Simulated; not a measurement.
# HgF2: the cost of one run

Program: an electronic-structure code. Level of theory: DFT PBE, scalar-relativistic, plane waves, PAW. These are calculated values, not measurements.

**1. Starting point**

The structure is tetragonal, space group I4/mmm (No. 139). Conventional cell: a = 3.773 Å, b = 3.773 Å, c = 6.189 Å, α = 90.00°, β = 90.00°, γ = 90.00°. Around Hg (site symmetry 4/mmm) lie 10 F at 2.52 to 2.73 Å. F (site symmetry 4mm) is surrounded by 1 F at 1.15 Å.

Coordinates:

```
Hg F
1.0
    -1.88665    1.88665    3.09429
     1.88665   -1.88665    3.09429
     1.88665    1.88665   -3.09429
Hg F
1 2
Direct
  0.00000 0.00000 0.00000
  0.59300 0.59300 0.00000
  0.40700 0.40700 0.00000
```

This is candidate A: CaC2 type (I4/mmm, No. 139).

(A quick probe on a coarse mesh, which set the mesh and smearing, is not shown.)

**3. Coarse relaxation (candidate A)**

Input file input.yaml:

```yaml
crystal:
  lattice:
    - [-1.8866460507, 1.8866460507, 3.0942935227]
    - [1.8866460507, -1.8866460507, 3.0942935227]
    - [1.8866460507, 1.8866460507, -3.0942935227]
  atoms:
    - { symbol: Hg, position: [0.0, 0.0, 0.0] }
    - { symbol: F, position: [0.593, 0.593, 0.0] }
    - { symbol: F, position: [0.407, 0.407, 0.0] }
basis:
  ecutwfc: 420
kpoints:
  mp_grid: { grid: [6, 6, 6] }
hamiltonian:
  xc: pbe
scf:
  occupations: { method: gaussian, width: 0.1 }
  lower_state_search: "off"
output:
  forces: true
  stress: true
  eigenvalues: true
relax:
  adjacent_minimum: "off"
  f_tol: 0.04
  max_steps: 70
  cell: { stress_tol: 0.4 }
```

On the command line:

```sh
$ dft run input.yaml --threads 1 --pin off --max-ram 2560MiB --backend cpu --events-out ev --progress --plain --runs-dir out
```

What time and memory should one allow on 1 thread of Intel Xeon Platinum 8488C (Sapphire Rapids), shared host?

About 30 s, with a peak of 0.37 GiB.
